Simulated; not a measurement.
# NiO, 4 atoms: a single-point run on a GPU

Aim: a converged self-consistent solution for NiO in a cell of 4 atoms, and what it costs in time.

Computed with a development build (DFT, PBE+U, all-electron, task scf, unless a step's input says otherwise).

### Step 1. The system as given

It takes space group R3m (No. 160, trigonal). Conventional cell: a = 2.949 Å, b = 2.949 Å, c = 7.223 Å, α = 90.00°, β = 90.00°, γ = 120.00°. Around Ni (site symmetry 3m) lie 6 O at 2.04 to 2.13 Å. O (site symmetry 3m) is surrounded by 6 Ni at 2.04 to 2.13 Å.

As a file:

```xyz
4
Lattice="4.1700 2.0850 2.0850 2.0850 4.1700 2.0850 2.0850 2.0850 4.1700" Properties=species:S:1:pos:R:3 pbc="T T T"
Ni    0.0000    0.0000    0.0000
Ni    4.1700    4.1700    4.1700
O     2.1267    2.1267    2.1267
O     6.2967    6.2967    6.2967
```

### Step 2. The run

Input file input.yaml:

```yaml
crystal:
  lattice:
    - [4.17, 2.085, 2.085]
    - [2.085, 4.17, 2.085]
    - [2.085, 2.085, 4.17]
  atoms:
    - { symbol: Ni, position: [0, 0, 0], spin: 2 }
    - { symbol: Ni, position: [0.5, 0.5, 0.5], spin: -2 }
    - { symbol: O, position: [0.255, 0.255, 0.255] }
    - { symbol: O, position: [0.755, 0.755, 0.755] }
kpoints:
  mp_grid: { grid: [2, 2, 2] }
hamiltonian:
  xc: pbe
  pseudopotentials: { kind: all_electron, lapw: {} }
  hubbard: [{ species: Ni, l: d, u: 6.0 }]
magnetization:
  spin_polarized: true
scf:
  lower_state_search: light
  occupations: { method: fermi_dirac, width: 0.1 }
output:
  forces: true
  stress: true
```

Command:

```
dft run input.yaml --threads 16 --devices 0, --events-out ev
```

The run wrote its events to ev, one JSON record a line, each with the seconds since the start. Shown abridged and rounded, without the events on hardware, phases and memory, routine notices, empty fields, tables of k points and occupations, and bookkeeping fields. The stream was stored slimmed: long arrays are kept only as their count, sum of squares and largest size, and of events that repeat many times not all were kept.

ev:

```text
{"event":"step_started","wall_s":0.001,"data":{"kind":"scf"}}
{"event":"scf_started","wall_s":0.280,"data":{"index":0,"role":"production"}}
{"event":"scf_iter","wall_s":0.702,"data":{"iter":1,"output_side_evaluated":false,"harris_foulkes_ev":-86853.056158,"e_count_term_ev":0.0,"delta":0.04153,"dr2_ev":1.722438,"dr2_mag_ev":0.156699,"dr2_mag_gated":true,"dr2_onsite_ev":9.006014,"dr2_onsite_gated":true,"dr2_pauli_tau_gated":false,"ethr_ev":0.003317,"mixer_reset":false,"mag_mub":0.0,"beta_mag":0.3,"m_abs_mub":3.120941}}
{"event":"scf_iter","wall_s":0.814,"data":{"iter":2,"output_side_evaluated":false,"harris_foulkes_ev":-86854.271811,"e_count_term_ev":0.0,"abs_delta_harris_foulkes_plus_count_term_ev":1.215653,"delta":0.02121,"dr2_ev":0.26424,"dr2_mag_ev":0.08328,"dr2_mag_gated":true,"dr2_onsite_ev":3.710449,"dr2_onsite_gated":true,"dr2_pauli_tau_gated":false,"band_drift_ev":2.793988,"ethr_ev":0.003312,"mixer_reset":false,"mag_mub":0.0,"beta_mag":0.3,"m_abs_mub":3.130363}}
{"event":"scf_iter","wall_s":0.948,"data":{"iter":3,"output_side_evaluated":false,"harris_foulkes_ev":-86855.50438,"e_count_term_ev":0.0,"abs_delta_harris_foulkes_plus_count_term_ev":1.232569,"delta":0.01163,"dr2_ev":0.08266,"dr2_mag_ev":0.02559,"dr2_mag_gated":true,"dr2_onsite_ev":1.739914,"dr2_onsite_gated":true,"dr2_pauli_tau_gated":false,"band_drift_ev":0.588652,"ethr_ev":0.0005082,"mixer_reset":false,"mag_mub":0.0,"beta_mag":0.3,"m_abs_mub":3.241622,"period2_ratio":1.58456}}
{"event":"scf_iter","wall_s":1.230,"data":{"iter":4,"output_side_evaluated":false,"harris_foulkes_ev":-86856.23123,"e_count_term_ev":0.0,"abs_delta_harris_foulkes_plus_count_term_ev":0.726849,"delta":0.006199,"dr2_ev":0.004162,"dr2_mag_ev":0.01115,"dr2_mag_gated":true,"dr2_onsite_ev":0.832357,"dr2_onsite_gated":true,"dr2_pauli_tau_gated":false,"band_drift_ev":0.407285,"ethr_ev":8.005e-06,"mixer_reset":false,"mag_mub":0.0,"beta_mag":0.3,"m_abs_mub":3.26757,"period2_ratio":1.71808}}
{"event":"scf_iter","wall_s":1.822,"data":{"iter":5,"output_side_evaluated":false,"harris_foulkes_ev":-86856.645678,"e_count_term_ev":0.0,"delta":0.003064,"dr2_ev":0.000795,"dr2_mag_ev":0.002885,"dr2_mag_gated":true,"dr2_onsite_ev":0.438994,"dr2_onsite_gated":true,"dr2_pauli_tau_gated":false,"band_drift_ev":0.244838,"ethr_ev":8.004e-06,"mixer_reset":false,"mag_mub":0.0,"beta_mag":0.3,"m_abs_mub":3.331957,"period2_ratio":1.574823}}
{"event":"scf_iter","wall_s":1.966,"data":{"iter":6,"output_side_evaluated":false,"harris_foulkes_ev":-86856.87689,"e_count_term_ev":0.0,"abs_delta_harris_foulkes_plus_count_term_ev":0.231212,"delta":0.002781,"dr2_ev":0.007256,"dr2_mag_ev":0.001058,"dr2_mag_gated":true,"dr2_onsite_ev":0.287469,"dr2_onsite_gated":true,"dr2_pauli_tau_gated":false,"band_drift_ev":0.183032,"ethr_ev":1.529e-06,"mixer_reset":false,"mag_mub":0.0,"beta_mag":1.0,"m_abs_mub":3.390609,"period2_ratio":1.534319}}
{"event":"scf_iter","wall_s":2.108,"data":{"iter":7,"output_side_evaluated":false,"harris_foulkes_ev":-86857.008006,"e_count_term_ev":0.0,"abs_delta_harris_foulkes_plus_count_term_ev":0.131116,"delta":0.001015,"dr2_ev":0.001583,"dr2_mag_ev":8.511e-06,"dr2_mag_gated":true,"dr2_onsite_ev":0.141633,"dr2_onsite_gated":true,"dr2_pauli_tau_gated":false,"band_drift_ev":0.261889,"ethr_ev":1.529e-06,"mixer_reset":false,"mag_mub":0.0,"beta_mag":1.0,"m_abs_mub":3.4008,"period2_ratio":0.537579}}
{"event":"scf_iter","wall_s":2.258,"data":{"iter":8,"output_side_evaluated":false,"harris_foulkes_ev":-86857.081256,"e_count_term_ev":0.0,"abs_delta_harris_foulkes_plus_count_term_ev":0.07325,"delta":0.002222,"dr2_ev":0.005235,"dr2_mag_ev":0.0005443,"dr2_mag_gated":true,"dr2_onsite_ev":0.121982,"dr2_onsite_gated":true,"dr2_pauli_tau_gated":false,"band_drift_ev":0.08921,"ethr_ev":1.529e-06,"mixer_reset":false,"mag_mub":0.0,"beta_mag":1.0,"m_abs_mub":3.446795,"period2_ratio":0.180879}}
{"event":"scf_iter","wall_s":2.393,"data":{"iter":9,"output_side_evaluated":false,"harris_foulkes_ev":-86857.12815,"e_count_term_ev":0.0,"abs_delta_harris_foulkes_plus_count_term_ev":0.04689,"delta":0.002269,"dr2_ev":0.007828,"dr2_mag_ev":7.864e-05,"dr2_mag_gated":true,"dr2_onsite_ev":0.06073,"dr2_onsite_gated":true,"dr2_pauli_tau_gated":false,"band_drift_ev":0.264626,"ethr_ev":1.529e-06,"mixer_reset":false,"mag_mub":0.0,"beta_mag":0.3,"m_abs_mub":3.429209,"period2_ratio":0.06444}}
{"event":"scf_iter","wall_s":2.534,"data":{"iter":10,"output_side_evaluated":false,"harris_foulkes_ev":-86857.148067,"e_count_term_ev":0.0,"abs_delta_harris_foulkes_plus_count_term_ev":0.01992,"delta":0.001712,"dr2_ev":0.003365,"dr2_mag_ev":0.0002688,"dr2_mag_gated":true,"dr2_onsite_ev":0.0584,"dr2_onsite_gated":true,"dr2_pauli_tau_gated":false,"band_drift_ev":0.171304,"ethr_ev":1.529e-06,"mixer_reset":false,"mag_mub":0.0,"beta_mag":1.0,"m_abs_mub":3.472243,"period2_ratio":0.008009}}
{"event":"scf_iter","wall_s":2.673,"data":{"iter":11,"output_side_evaluated":false,"harris_foulkes_ev":-86857.162286,"e_count_term_ev":0.0,"abs_delta_harris_foulkes_plus_count_term_ev":0.01422,"delta":0.0002152,"dr2_ev":6.701e-05,"dr2_mag_ev":1.133e-06,"dr2_mag_gated":true,"dr2_onsite_ev":0.02658,"dr2_onsite_gated":true,"dr2_pauli_tau_gated":false,"band_drift_ev":0.09566,"ethr_ev":1.529e-06,"mixer_reset":false,"mag_mub":0.0,"beta_mag":1.0,"m_abs_mub":3.472942,"period2_ratio":0.347982}}
{"event":"scf_iter","wall_s":2.809,"data":{"iter":12,"output_side_evaluated":false,"harris_foulkes_ev":-86857.17144,"e_count_term_ev":0.0,"abs_delta_harris_foulkes_plus_count_term_ev":0.009154,"delta":0.0002808,"dr2_ev":5.608e-05,"dr2_mag_ev":1.424e-05,"dr2_mag_gated":true,"dr2_onsite_ev":0.01751,"dr2_onsite_gated":true,"dr2_pauli_tau_gated":false,"band_drift_ev":0.03657,"ethr_ev":1.289e-07,"mixer_reset":true,"mag_mub":0.0,"beta_mag":0.3,"m_abs_mub":3.480555}}
{"event":"scf_iter","wall_s":2.947,"data":{"iter":13,"output_side_evaluated":false,"harris_foulkes_ev":-86857.17684,"e_count_term_ev":0.0,"abs_delta_harris_foulkes_plus_count_term_ev":0.0054,"delta":0.0004322,"dr2_ev":0.0001268,"dr2_mag_ev":3.545e-05,"dr2_mag_gated":true,"dr2_onsite_ev":0.012,"dr2_onsite_gated":true,"dr2_pauli_tau_gated":false,"band_drift_ev":0.02434,"ethr_ev":1.079e-07,"mixer_reset":false,"mag_mub":0.0,"beta_mag":0.470464,"m_abs_mub":3.487274}}
{"event":"scf_iter","wall_s":3.081,"data":{"iter":14,"output_side_evaluated":false,"harris_foulkes_ev":-86857.184779,"e_count_term_ev":0.0,"abs_delta_harris_foulkes_plus_count_term_ev":0.007939,"delta":0.0005294,"dr2_ev":0.0004172,"dr2_mag_ev":6.655e-07,"dr2_mag_gated":true,"dr2_onsite_ev":0.001844,"dr2_onsite_gated":true,"dr2_pauli_tau_gated":false,"band_drift_ev":0.108609,"ethr_ev":1.079e-07,"mixer_reset":false,"mag_mub":0.0,"beta_mag":0.492327,"m_abs_mub":3.498246,"period2_ratio":0.716453}}
{"event":"scf_iter","wall_s":3.218,"data":{"iter":15,"output_side_evaluated":false,"harris_foulkes_ev":-86857.184625,"e_count_term_ev":0.0,"abs_delta_harris_foulkes_plus_count_term_ev":0.0001539,"delta":0.0003752,"dr2_ev":0.0001042,"dr2_mag_ev":2.478e-05,"dr2_mag_gated":true,"dr2_onsite_ev":0.0004615,"dr2_onsite_gated":true,"dr2_pauli_tau_gated":false,"band_drift_ev":0.05242,"ethr_ev":1.079e-07,"mixer_reset":false,"mag_mub":0.0,"beta_mag":0.519712,"m_abs_mub":3.509297,"period2_ratio":0.003148}}
{"event":"scf_iter","wall_s":3.349,"data":{"iter":16,"output_side_evaluated":false,"harris_foulkes_ev":-86857.18463,"e_count_term_ev":0.0,"abs_delta_harris_foulkes_plus_count_term_ev":4.517e-06,"delta":0.0001222,"dr2_ev":1.037e-05,"dr2_mag_ev":2.697e-06,"dr2_mag_gated":true,"dr2_onsite_ev":5.313e-05,"dr2_onsite_gated":true,"dr2_pauli_tau_gated":false,"band_drift_ev":0.01457,"ethr_ev":1.079e-07,"mixer_reset":false,"mag_mub":0.0,"beta_mag":0.601767,"m_abs_mub":3.50739,"period2_ratio":0.516875}}
{"event":"scf_iter","wall_s":3.481,"data":{"iter":17,"output_side_evaluated":false,"harris_foulkes_ev":-86857.184643,"e_count_term_ev":0.0,"abs_delta_harris_foulkes_plus_count_term_ev":1.29e-05,"delta":2.624e-05,"dr2_ev":2.179e-07,"dr2_mag_ev":1.422e-07,"dr2_mag_gated":true,"dr2_onsite_ev":1.118e-05,"dr2_onsite_gated":true,"dr2_pauli_tau_gated":false,"band_drift_ev":0.008414,"ethr_ev":1.995e-08,"mixer_reset":false,"mag_mub":0.0,"beta_mag":0.716012,"m_abs_mub":3.50686,"period2_ratio":1.674152}}
{"event":"scf_iter","wall_s":3.618,"data":{"iter":18,"output_side_evaluated":false,"harris_foulkes_ev":-86857.18465,"e_count_term_ev":0.0,"abs_delta_harris_foulkes_plus_count_term_ev":6.804e-06,"delta":1.461e-05,"dr2_ev":8.982e-08,"dr2_mag_ev":4.014e-08,"dr2_mag_gated":true,"dr2_onsite_ev":4.269e-06,"dr2_onsite_gated":true,"dr2_pauli_tau_gated":false,"band_drift_ev":0.003281,"ethr_ev":4.191e-10,"mixer_reset":false,"mag_mub":0.0,"beta_mag":0.858006,"m_abs_mub":3.506614,"period2_ratio":1.258189}}
{"event":"scf_iter","wall_s":3.758,"data":{"iter":19,"output_side_evaluated":false,"harris_foulkes_ev":-86857.184656,"e_count_term_ev":0.0,"abs_delta_harris_foulkes_plus_count_term_ev":6.292e-06,"delta":2.631e-06,"dr2_ev":2.335e-09,"dr2_mag_ev":1.363e-09,"dr2_mag_gated":true,"dr2_onsite_ev":1.049e-07,"dr2_onsite_gated":true,"dr2_pauli_tau_gated":false,"band_drift_ev":0.003473,"ethr_ev":1.727e-10,"mixer_reset":false,"mag_mub":0.0,"beta_mag":0.861117,"m_abs_mub":3.506667,"period2_ratio":0.85242}}
{"event":"scf_iter","wall_s":4.202,"data":{"iter":20,"free_energy_ev":-86857.184656,"output_side_evaluated":true,"harris_foulkes_ev":-86857.184656,"e_count_term_ev":0.0,"abs_delta_harris_foulkes_plus_count_term_ev":1.562e-07,"delta":6.026e-07,"dr2_ev":1.859e-11,"dr2_mag_ev":1.146e-10,"dr2_mag_gated":true,"dr2_onsite_ev":1.984e-09,"dr2_onsite_gated":true,"dr2_pauli_tau_gated":false,"band_drift_ev":0.0004991,"ethr_ev":4.49e-12,"mixer_reset":false,"mag_mub":0.0,"m_abs_mub":3.50667}}
{"event":"scf_done","wall_s":4.203,"data":{"n_iterations":20,"n_hpsi":10075,"n_hpsi_bands":0,"free_energy_ev":-86857.184656,"lagrangian_ev":-86857.184656,"crystal_energies":{"e_kinetic":88186.376697,"e_electrostatic":-171115.831693,"e_xc":-3929.687009,"e_hubbard":1.957349,"e_disp":0.0,"e_smearing":-2.077e-07,"e_spherical_unpolarized_atoms":-86833.318824,"e_penalty":0.0},"n_electrons":52.0,"spin_occupation_sums":[26.0,26.0],"spin_contamination":1.867584,"magnetization_mub":0.0,"absolute_magnetization_mub":3.50667,"site_moments_mub":[1.646176,-1.646176,0.02354,-0.02354],"n_hpsi_unsolved_levels":23,"missing_band_search":"none_missing","fermi_energy_ev":14.955801,"post_processed":false,"stopped_at_budget":false,"ns_held":false,"mixing_algorithm":"MSR1","lapw_basis_errors":{"total_ev_per_atom":0.000117,"plane_waves_summed_ev_per_atom":5.534e-05,"plane_waves_extrapolated_ev_per_atom":0.0001001,"plane_waves_unresolved_ev_per_atom":0.0,"levels_above_bands_ev_per_atom":0.0,"relativity_ev_per_atom":1.031e-08,"basis_error_target_ev_per_atom":0.00025,"radial_functions_ev_per_atom":1.69e-05,"eigenvalue_radial_functions_ev":1.92e-07,"core_shells_ev_per_atom":6.403e-09,"elements":[{"element":"O","muffin_tin_radius_ang":0.926131,"local_eigenstates":[2,1,0,0,0,0,0,0,0,0,0,0,0],"energy_derivatives":[4,4,4,3,3,3,2,2,2,1,1,1,1],"derivative_local_orbitals":[3,3,3,2,2,2,1,1,1,0,0,0,0],"polarization_functions":[1,1,1,0,0,0,0,0,0,0,0,0,0],"core_shells":0,"field_degree":12,"radial_panels":25,"polar_angles":14},{"element":"Ni","muffin_tin_radius_ang":1.11802,"local_eigenstates":[4,3,1,0,0,0,0,0,0,0,0,0,0,0,0],"energy_derivatives":[4,4,4,4,3,3,2,2,2,2,2,1,1,1,1],"derivative_local_orbitals":[3,3,3,3,2,2,1,1,1,1,1,0,0,0,0],"polarization_functions":[1,1,4,4,5,5,4,3,3,2,2,1,1,0,0],"core_shells":3,"field_degree":14,"radial_panels":46,"polar_angles":16}]},"hubbard":{"n_bare":[[4.957094,3.539042],[3.539042,4.957094]]},"scf_correction_max_component_ev_ang":1.81e-06,"stress_scf_correction":{"not_covered":{"one_centre":true,"spin_polarization_response":true,"moment_direction_response":false,"hubbard_occupation_response":true}},"stress_pulay_correction":{"withheld":"augmented_plane_waves"},"dielectric_reading":{"verdict":"not_negative","readings":[{"re":0.750051,"abs_im":0.0,"n_memories":4},{"re":0.388602,"abs_im":0.0,"n_memories":5},{"re":0.341491,"abs_im":0.0,"n_memories":6},{"re":0.32459,"abs_im":0.0,"n_memories":7}],"read_at":"this_close"}}}
{"event":"scf_started","wall_s":4.285,"data":{"index":1,"role":"production"}}
{"event":"scf_iter","wall_s":6.235,"data":{"iter":1,"output_side_evaluated":false,"harris_foulkes_ev":-86857.184656,"e_count_term_ev":0.0,"delta":6.059e-07,"dr2_ev":1.912e-11,"dr2_mag_ev":1.148e-10,"dr2_mag_gated":true,"dr2_onsite_ev":1.99e-09,"dr2_onsite_gated":true,"dr2_pauli_tau_gated":false,"ethr_ev":1e-12,"mixer_reset":false,"mag_mub":0.0,"m_abs_mub":3.50667}}
{"event":"finished","wall_s":6.242,"data":{"n_iterations":20,"converged":true,"free_energy_ev":-86857.184656,"stress_gpa":[[11.610961,-5.055933,-5.055933],[-5.055933,11.610961,-5.055933],[-5.055933,-5.055933,11.610961]],"memory":{"peak_rss_gib":2.218628},"forces_ev_ang":[[0.264694,0.264694,0.264694],[0.264694,0.264694,0.264694],[-0.264695,-0.264695,-0.264695],[-0.264695,-0.264695,-0.264695]]}}
{"event":"device_alloc_peak","wall_s":6.293,"data":{"alloc_peak_gib":[2.36483]}}
{"event":"step_finished","wall_s":6.293,"data":{"kind":"scf"}}
```

Run time: 7.2 s. Hardware: 1 × NVIDIA GB300 with 16 threads of Arm Neoverse V2 (Grace), shared host; peak host memory 2.2 GiB. Peak allocation on the GPU: 2.4 GiB.

### Step 3. What the events give

Residual in the first SCF:

pass, log10 dr2 and a bar:
```
        1        0.2 ##############################
        2       -0.6 ############################
        4       -2.4 #######################
        5       -3.1 #####################
        7       -2.8 ######################
        8       -2.3 #######################
       10       -2.5 #######################
       11       -4.2 ##################
       13       -3.9 ###################
       14       -3.4 ####################
       16       -5.0 ################
       17       -6.7 ###########
       19       -8.6 ######
       20      -10.7
```

The clock, by part of the run:

```tsv
stage	seconds	share (%)
start-up	0.28	4
first SCF	3.9	62
all after it	2.1	33
```

### Step 4. What came out

```
                        quantity                                                                             value
  time per pass of the first SCF                                                                             0.2 s
                     free energy                                              -86857.1847 eV (-21714.2962 eV/atom)
            electrons solved for                                                                                52
               SCF passes in all                                                                                21
total and absolute magnetisation                                                                     0.00, 3.51 μB
                    site moments                                            Ni -1.65 to +1.65, O -0.02 to +0.02 μB
                   largest force                                                                        0.458 eV/Å
                        pressure                                                                         11.61 GPa
                       wall time  7.2 s (1 × NVIDIA GB300 with 16 threads of Arm Neoverse V2 (Grace), shared host)
```

What this shows: The largest share of the engine's clock (62 %) was the first SCF. The state found has moments that cancel. Another start could end lower. The geometry is not relaxed: force components reach 0.26 eV/Å. With sampling this coarse (it equals a supercell 5 Å thick at its thinnest) the numbers aren't converged for the crystal.
